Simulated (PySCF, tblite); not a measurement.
# C₃H₈GeN radical: geometry, infrared bands and EPR parameters

Aim: predict the infrared bands and EPR parameters of C₃H₈GeN radical (`[H]/N=C/[CH][CH2][GeH3]`).

The runs use tblite 0.8.0 and PySCF 2.14.0, with density-fitted response routines of our own; the level of theory stands in each step. All values are computed, except where a source is named. Atoms count from 0, in the outputs and in this text.

### Step 1. The molecule as given

13 atoms, charge 0, multiplicity 2; geometry from: force field or distance geometry start.

Bonds of the start (Å): N0–C1 1.27, C1–C2 1.51, C2–C3 1.52, C3–Ge4 1.94, N0–H5 1.04, C1–H6 1.09, C2–H7 1.11, C3–H8 1.12, C3–H9 1.10, Ge4–H10 1.55, Ge4–H11 1.55, Ge4–H12 1.55.

### Step 2. Geometry optimisation with GFN2-xTB

The job: settings as JSON, then the geometry in Å.

```
{"job": {"kind": "relax", "xc": "GFN2-xTB", "basis": "xTB"}, "charge": 0, "multiplicity": 2}
N     -2.622000     0.223500    -0.288600
C     -1.818600    -0.758700    -0.294400
C     -0.352500    -0.555700    -0.579700
C      0.321700     0.266300     0.502900
Ge     2.231700     0.357100     0.160700
H     -3.636400     0.079200    -0.095100
H     -2.173900    -1.764800    -0.090700
H     -0.238300    -0.052500    -1.567100
H      0.179000    -0.234000     1.498500
H     -0.096700     1.287500     0.550100
H      2.822500    -1.074700     0.115100
H      2.460700     1.047900    -1.212400
H      2.918400     1.179400     1.283100
```

The run is started by

```
$ OMP_NUM_THREADS=1 python probes_run.py task.json out
```

The driver reads the jobs from task.json and runs them one after another.

What it wrote:

```text
step      E/eV     max force
  0    -413.48396    2.631
  1    -413.64894    1.761
  2    -413.78294    0.726
  3    -413.80050    0.843
  4    -413.81263    0.251
  5    -413.82199    0.302
  6    -413.83514    0.428
  7    -413.84622    0.363
  8    -413.85667    0.225
  9    -413.86420    0.213
 10    -413.87163    0.291
 11    -413.87939    0.326
 12    -413.88606    0.238
 13    -413.88985    0.136
 14    -413.89239    0.139
 15    -413.89497    0.150
 16    -413.89740    0.163
 17    -413.89970    0.130
 18    -413.90188    0.129
 19    -413.90426    0.159
 20    -413.90715    0.193
 21    -413.91048    0.224
 22    -413.91423    0.248
 23    -413.92008    0.332
 24    -413.92917    0.514
 25    -413.92546    0.969
 26    -413.98068    0.757
 27    -414.02252    0.675
 28    -414.07824    0.728
 29    -414.12613    0.795
 30    -414.14940    1.090
 31    -414.23168    0.727
 32    -414.28703    0.753
 33    -414.35006    0.811
 34    -414.39963    0.656
 35    -414.46165    0.743
 36    -414.49131    0.653
 37    -414.49662    1.044
 38    -414.52786    0.317
 39    -414.53784    0.353
 40    -414.55086    0.295
 41    -414.56843    0.425
 42    -414.58503    0.425
 43    -414.59654    0.306
 44    -414.60309    0.174
 45    -414.60847    0.280
 46    -414.61306    0.193
 47    -414.61724    0.251
 48    -414.62103    0.211
 49    -414.62391    0.162
 50    -414.62831    0.186
 51    -414.63277    0.185
 52    -414.63583    0.115
 53    -414.63750    0.107
 54    -414.63881    0.096
 55    -414.64031    0.105
 56    -414.64195    0.112
 57    -414.64321    0.108
 58    -414.64398    0.077
 59    -414.64464    0.063
 60    -414.64556    0.081
 61    -414.64683    0.102
 62    -414.64820    0.108
 63    -414.64931    0.080
 64    -414.65016    0.086
 65    -414.65102    0.082
 66    -414.65195    0.083
 67    -414.65275    0.090
 68    -414.65336    0.075
 69    -414.65391    0.080
 70    -414.65453    0.077
 71    -414.65505    0.046
 72    -414.65533    0.042
 73    -414.65545    0.040
 74    -414.65558    0.037
 75    -414.65580    0.039
 76    -414.65610    0.052
 77    -414.65638    0.044
 78    -414.65654    0.029
 79    -414.65662    0.027
 80    -414.65671    0.028
 81    -414.65690    0.049
 82    -414.65724    0.071
 83    -414.65770    0.069
 84    -414.65807    0.062
 85    -414.65836    0.059
 86    -414.65864    0.057
 87    -414.65917    0.095
 88    -414.66021    0.140
 89    -414.66172    0.153
 90    -414.66317    0.102
 91    -414.66430    0.119
 92    -414.66532    0.129
 93    -414.66685    0.217
 94    -414.67058    0.290
 95    -414.68740    0.488
 96    -414.69661    0.701
 97    -414.71320    0.306
 98    -414.71529    0.712
 99    -414.74021    0.423
100    -414.75425    0.420
101    -414.76510    0.328
102    -414.77362    0.262
103    -414.77918    0.328
104    -414.78281    0.242
105    -414.78734    0.153
106    -414.79107    0.216
107    -414.79848    0.276
108    -414.80453    0.572
109    -414.80905    0.302
110    -414.79691    0.994
111    -414.81579    0.176
112    -414.81714    0.176
113    -414.81942    0.120
114    -414.82243    0.116
115    -414.82565    0.159
116    -414.82965    0.231
117    -414.83430    0.262
118    -414.83822    0.394
119    -414.84688    0.327
120    -414.85403    0.284
121    -414.86324    0.467
122    -414.86924    0.265
123    -414.87862    0.428
124    -414.88620    0.697
125    -414.89319    0.475
126    -414.90002    0.247
127    -414.91188    0.431
128    -414.92180    0.255
129    -414.92978    0.203
130    -414.93349    0.174
131    -414.93959    0.202
132    -414.94550    0.208
133    -414.95239    0.217
134    -414.96062    0.289
135    -414.96517    0.205
136    -414.96821    0.319
137    -414.97044    0.236
138    -414.97436    0.155
139    -414.97667    0.102
140    -414.97830    0.123
141    -414.97934    0.077
142    -414.97998    0.071
143    -414.98079    0.070
144    -414.98186    0.082
145    -414.98358    0.115
146    -414.98578    0.118
147    -414.98884    0.195
148    -414.99292    0.244
149    -414.99995    0.330
150    -415.00965    0.327
151    -415.02366    0.510
152    -415.02045    0.729
153    -415.04945    0.492
154    -415.06547    0.319
155    -415.11053    0.255
156    -415.12180    0.448
157    -415.13303    0.472
158    -415.14487    0.359
159    -415.15780    0.352
160    -415.16514    0.231
161    -415.17150    0.206
162    -415.17724    0.148
163    -415.18039    0.263
164    -415.18331    0.152
165    -415.18533    0.094
166    -415.18674    0.115
167    -415.18737    0.061
168    -415.18768    0.052
169    -415.18800    0.063
170    -415.18831    0.043
171    -415.18865    0.041
172    -415.18887    0.031
173    -415.18897    0.034
174    -415.18903    0.024
175    -415.18908    0.018
176    -415.18912    0.015
177    -415.18915    0.013
178    -415.18916    0.010
179    -415.18917    0.008
```

Hardware: 1 thread of Arm Neoverse N1, shared host.

The steps of the relaxation: (not every step is listed)

| step | energy from step 0 (eV) | largest force (eV/Å) |
| --- | --- | --- |
| 0 | 0.0000 | 2.6309 |
| 1 | -0.1650 | 1.7612 |
| 2 | -0.2990 | 0.7263 |
| 3 | -0.3165 | 0.8432 |
| 4 | -0.3287 | 0.2511 |
| 5 | -0.3380 | 0.3017 |
| 6 | -0.3512 | 0.4278 |
| 7 | -0.3623 | 0.3629 |
| 8 | -0.3727 | 0.2245 |
| 24 | -0.4452 | 0.5144 |
| 40 | -1.0669 | 0.2945 |
| 56 | -1.1580 | 0.1119 |
| 72 | -1.1714 | 0.0425 |
| 88 | -1.1762 | 0.1400 |
| 104 | -1.2988 | 0.2424 |
| 120 | -1.3701 | 0.2839 |
| 136 | -1.4842 | 0.3186 |
| 152 | -1.5365 | 0.7294 |
| 168 | -1.7037 | 0.0515 |
| 174 | -1.7051 | 0.0241 |
| 175 | -1.7051 | 0.0177 |
| 176 | -1.7052 | 0.0149 |
| 177 | -1.7052 | 0.0132 |
| 178 | -1.7052 | 0.0100 |
| 179 | -1.7052 | 0.0078 |

Close pairs (by a distance rule), those that changed most:

| bond | before (Å) | after (Å) | change (Å) |
| --- | --- | --- | --- |
| C1–C2 | 1.507 | 1.390 | -0.118 |
| C3–Ge4 | 1.943 | 2.035 | +0.093 |
| C2–C3 | 1.517 | 1.446 | -0.071 |
| Ge4–H12 | 1.552 | 1.492 | -0.059 |
| Ge4–H11 | 1.554 | 1.496 | -0.058 |
| C3–H8 | 1.123 | 1.087 | -0.037 |
| C2–H7 | 1.114 | 1.079 | -0.035 |
| N0–C1 | 1.269 | 1.299 | +0.030 |

The next job starts from the end point, and lists it.

### Step 3. Harmonic vibrations with GFN2-xTB

The job: settings as JSON, then the geometry in Å.

```
{"job": {"kind": "ir", "xc": "GFN2-xTB", "basis": "xTB"}, "charge": 0, "multiplicity": 2}
N     -1.103118     0.939477    -0.466808
C     -1.476510    -0.303211    -0.536082
C     -0.630634    -1.257274     0.016713
C      0.476411    -0.788376     0.820549
Ge     1.281294     0.880268    -0.022130
H     -1.751966     1.619799    -0.842130
H     -2.398295    -0.617298    -1.028011
H     -0.765804    -2.305987    -0.198685
H      1.214051    -1.559861     1.024815
H      0.132043    -0.372234     1.770624
H      2.756955     0.682097     0.373191
H      1.314611     0.882672    -1.517335
H      0.946575     2.200413     0.587561
```

What it wrote:

```text
mode    cm-1     km/mol
  1     123.0     20.53
  2     157.9     14.21
  3     294.6      5.03
  4     299.2     10.87
  5     364.2     12.17
  6     493.8     40.55
  7     510.8     79.30
  8     546.4     25.45
  9     612.0     48.62
 10     654.8      3.25
 11     731.2    127.72
 12     743.5    169.03
 13     771.5     67.49
 14     865.4    309.42
 15     907.7      3.08
 16     934.0    144.14
 17    1018.3     28.21
 18    1063.4     47.34
 19    1133.1     21.78
 20    1151.0     32.80
 21    1188.9     14.22
 22    1315.5     26.90
 23    1416.4      3.87
 24    1442.7     20.63
 25    1511.2     49.91
 26    1749.0    384.18
 27    1983.2    236.11
 28    2066.2    464.56
 29    2908.1     10.44
 30    2931.8     98.63
 31    3012.3     24.87
 32    3081.0     38.40
 33    3404.3      2.61
```

The strongest bands and the atoms that carry them (share of the mass-weighted mode):

| cm⁻¹ | km/mol | atoms |
| --- | --- | --- |
| 731 | 127.7 | H11 25 %, H12 19 %, H7 16 %, C2 15 % |
| 744 | 169.0 | H12 22 %, H11 20 %, C2 14 %, H7 12 % |
| 865 | 309.4 | H11 40 %, H10 35 %, H12 20 % |
| 934 | 144.1 | H10 43 %, H12 34 %, H11 18 % |
| 1749 | 384.2 | H10 97 % |
| 1983 | 236.1 | H11 65 %, H12 32 % |
| 2066 | 464.6 | H12 66 %, H11 32 % |
| 2932 | 98.6 | H6 93 % |

### Step 4. g tensor and hyperfine couplings: B3LYP/def2-TZVP-core+pcH-1

The job, as its differences from that of step 3:

```diff
@@ -1,2 +1,2 @@
-{"job": {"kind": "ir", "xc": "GFN2-xTB", "basis": "xTB"}, "charge": 0, "multiplicity": 2}
+{"job": {"kind": "epr", "basis": "pcH-1"}, "charge": 0, "multiplicity": 2}
 N     -1.103118     0.939477    -0.466808
```

With the program's defaults for keys left out, this is: UKS B3LYP, def2-TZVP-core on Ge, pcH-1 on C H N, non-relativistic, mean-field spin-orbit, GIAO.

What it wrote:

```text
UKS, coarse grid
  cycle   1  E = -2250.79320610  |g| = 1.33e+00
  cycle   2  E = -2250.72712632  |g| = 9.13e-01
  cycle   3  E = -2250.83019818  |g| = 4.34e-01
  cycle   4  E = -2250.87383718  |g| = 1.74e-01
  cycle   5  E = -2250.88642990  |g| = 2.25e-02
  cycle   6  E = -2250.88670147  |g| = 9.90e-03
  cycle   7  E = -2250.88676953  |g| = 3.68e-03
  cycle   8  E = -2250.88678552  |g| = 1.71e-03
  cycle   9  E = -2250.88679053  |g| = 5.09e-04
UKS, final grid
  cycle   1  E = -2250.88676526  |g| = 5.37e-04
  cycle   2  E = -2250.88676519  |g| = 7.29e-04
  cycle   3  E = -2250.88676545  |g| = 1.01e-04
  cycle   4  E = -2250.88676546  |g| = 9.41e-05
  cycle   5  E = -2250.88676546  |g| = 3.41e-05
  cycle   6  E = -2250.88676547  |g| = 1.53e-05
E = -2250.88676547 Eh   <S^2> = 0.7655 (exact 0.7500)
g shifts (ppm)      1          2          3
  rmc          -177       -177       -177
  gc             24         23         16
  oz_so         -76        880       4629
  total        -229        726       4469
hyperfine (MHz)  atom isotope    a_iso     a_fc   dipolar eigenvalues
    0   14N      17.26      17.24    -20.27    -19.48     39.75
    1   13C     -37.70     -37.74    -13.87      4.22      9.66
    2   13C      49.42      49.48    -51.16    -49.87    101.02
    3   13C     -19.80     -19.82     -4.53     -2.15      6.68
    4  73Ge     -27.60     -27.88     -6.52      3.06      3.46
    5    1H     -29.00     -29.04    -24.93     -4.69     29.62
    6    1H      12.30      12.29     -5.10     -0.82      5.92
    7    1H     -41.93     -41.94    -24.81     -1.11     25.92
    8    1H       1.55       1.55     -3.94     -1.76      5.70
    9    1H     113.77     113.78     -4.81     -1.46      6.27
   10    1H      16.93      16.91     -1.75     -0.52      2.28
   11    1H      14.26      14.24     -2.17     -1.68      3.85
   12    1H      -4.01      -4.02     -2.45     -1.40      3.85
```

Wall time 3 min (1 thread of Arm Neoverse N1, shared host); peak memory 1.1 GiB.

Principal g values 2.00209, 2.00305, 2.00679; g(iso) = 2.00397, against 2.00232 for a free electron.

Hyperfine couplings; where a row names several nuclei, a(iso) is their mean (it holds for fast rotation or exchange) and the dipolar term the largest among them:

| nuclei | isotope | a(iso) (MHz) | a(iso) (G, at g = 2.0023) | largest dipolar term (MHz) |
| --- | --- | --- | --- | --- |
| H8, H9 | 1H | 57.7 | 20.6 | 6.3 |
| C2 | 13C | 49.4 | 17.6 | 101.0 |
| H7 | 1H | -41.9 | -15.0 | 25.9 |
| C1 | 13C | -37.7 | -13.5 | -13.9 |
| H5 | 1H | -29.0 | -10.3 | 29.6 |
| Ge4 | 73Ge | -27.6 | -9.8 | -6.5 |
| C3 | 13C | -19.8 | -7.1 | 6.7 |
| N0 | 14N | 17.3 | 6.2 | 39.7 |
| H6 | 1H | 12.3 | 4.4 | 5.9 |
| H10, H11, H12 | 1H | 9.1 | 3.2 | 3.9 |

Mulliken spin populations:

N0 0.44; C1 -0.13; C2 0.65; C3 -0.03; Ge4 0.04; H5 -0.02; H6 0.01; H7 -0.03; H8 0.00; H9 0.05; H10 0.01; H11 0.01; H12 0.00

In first order the couplings over 0.8 MHz of 1H, 14N give 288 distinct lines over 92.9 G, if the averaged nuclei exchange fast; the same motion can average rows kept apart here too.

Orbitals, density, ELF and potential are computed afterwards from the orbital file.

ELF in a plane through or near 6 of the atoms.

Values, 10 rows by 14 columns:
```
0.00 0.00 0.00 0.00 0.00 0.00 0.00 0.00 0.00 0.00 0.00 0.00 0.00 0.00
0.00 0.00 0.00 0.00 0.00 0.01 0.04 0.00 0.00 0.00 0.00 0.00 0.00 0.00
0.00 0.00 0.00 0.00 0.04 0.96 0.98 0.13 0.20 0.84 0.19 0.00 0.00 0.00
0.00 0.00 0.25 0.34 0.02 0.72 0.95 0.49 0.84 0.98 0.35 0.00 0.00 0.00
0.00 0.07 0.98 1.00 0.66 0.40 0.79 0.84 0.47 0.55 0.04 0.04 0.00 0.00
0.00 0.11 0.98 1.00 0.19 0.64 0.21 0.05 0.49 0.13 1.00 0.99 0.06 0.00
0.00 0.00 0.06 0.11 0.29 0.18 0.18 0.87 0.71 0.33 0.70 0.82 0.01 0.00
0.00 0.00 0.00 0.03 0.29 0.22 0.03 0.28 0.84 0.76 0.00 0.00 0.00 0.00
0.00 0.00 0.00 0.00 0.01 0.01 0.00 0.00 0.27 0.21 0.00 0.00 0.00 0.00
0.00 0.00 0.00 0.00 0.00 0.00 0.00 0.00 0.00 0.00 0.00 0.00 0.00 0.00
```
The map spans 10.8 Å across and 9.6 Å up, centred on the molecule. Atoms in the plane (x, y in Å): C1 (1.6, -0.3), C2 (1.0, 1.0), Ge4 (-1.5, -0.5), H6 (2.6, -0.4), H8 (-0.8, 2.1), H10 (-2.8, 0.2).

log10 of the density (e/Å³) in the same plane.

Values, 10 rows by 14 columns:
```
-4.0 -4.0 -4.0 -4.0 -4.0 -4.0 -4.0 -4.0 -4.0 -4.0 -4.0 -4.0 -4.0 -4.0
-4.0 -4.0 -4.0 -4.0 -3.7 -3.0 -2.8 -3.0 -3.3 -3.4 -3.9 -4.0 -4.0 -4.0
-4.0 -4.0 -4.0 -3.5 -2.4 -1.4 -0.9 -1.5 -1.5 -1.5 -2.3 -3.4 -4.0 -4.0
-4.0 -3.5 -2.5 -2.1 -1.8 -0.8  0.1 -0.3  0.0 -0.1 -1.6 -2.8 -4.0 -4.0
-4.0 -2.8 -1.6 -0.8 -0.7 -0.6  0.0  0.0  1.1 -0.1 -1.4 -2.1 -3.3 -4.0
-3.8 -2.7 -1.4 -0.4  0.0  1.8 -0.3 -0.8  0.1  0.6  0.2 -1.0 -2.7 -3.9
-4.0 -3.3 -2.2 -1.5 -0.6  0.0 -0.6 -0.1  0.3 -0.4 -0.9 -1.6 -3.0 -4.0
-4.0 -4.0 -3.1 -2.4 -1.6 -1.4 -1.6 -1.1 -0.5 -1.0 -2.3 -3.2 -4.0 -4.0
-4.0 -4.0 -4.0 -3.4 -2.9 -2.8 -3.0 -2.6 -2.1 -2.4 -3.5 -4.0 -4.0 -4.0
-4.0 -4.0 -4.0 -4.0 -4.0 -4.0 -4.0 -4.0 -4.0 -4.0 -4.0 -4.0 -4.0 -4.0
```
The map spans 10.8 Å across and 9.6 Å up, centred on the molecule. Atoms in the plane (x, y in Å): C1 (1.6, -0.3), C2 (1.0, 1.0), Ge4 (-1.5, -0.5), H6 (2.6, -0.4), H8 (-0.8, 2.1), H10 (-2.8, 0.2).

On the surface of density 0.002 e/bohr³ the electrostatic potential runs from -0.84 to 1.59 V.

The spin density lies nearest to C2 38 %; N0 30 %; C1 7 % (beta excess).

### Step 5. Outcome

| quantity | value |
| --- | --- |
| strongest single infrared mode (GFN2-xTB) | 2066 cm⁻¹, 465 km/mol |
| zero-point energy (GFN2-xTB) | 59.2 kcal/mol |
| g(iso) (B3LYP) | 2.00397 |
| ⟨S²⟩ | 0.766 (exact 0.75) |
| largest a(iso) (averaged by class) | 1H on H8, H9, 57.7 MHz |
| potential on the surface of density 0.002 e/bohr³, 1st and 99th percentile | -0.84 V and 1.59 V |

What this shows: Relaxing lowered the energy by 1.705 eV in 179 steps; the close pair that moved most is C1–C2, from 1.507 to 1.390 Å. The frame itself reshapes: N0···Ge4 goes from 4.88 to 2.43 Å. All 33 modes are real, so the xTB geometry is a minimum. The strongest single mode, at 2066 cm⁻¹, moves mainly H12. GFN2-xTB is a fitted tight-binding method: band positions and strengths are rough. Its intensities can rank the bands wrongly. The largest share of the spin, 0.65 e, sits on C2. The isotropic g lies 1.7 ppt above the free-electron value. The hyperfine terms hold no scalar relativity, which the heavier nuclei need. These values are for one conformer; the search (at its own cheap level) found 2 more, at 0.00, 8.29 kcal/mol (those within 0.05 may be mirror or relabelled copies), and measured spectra average over such forms.
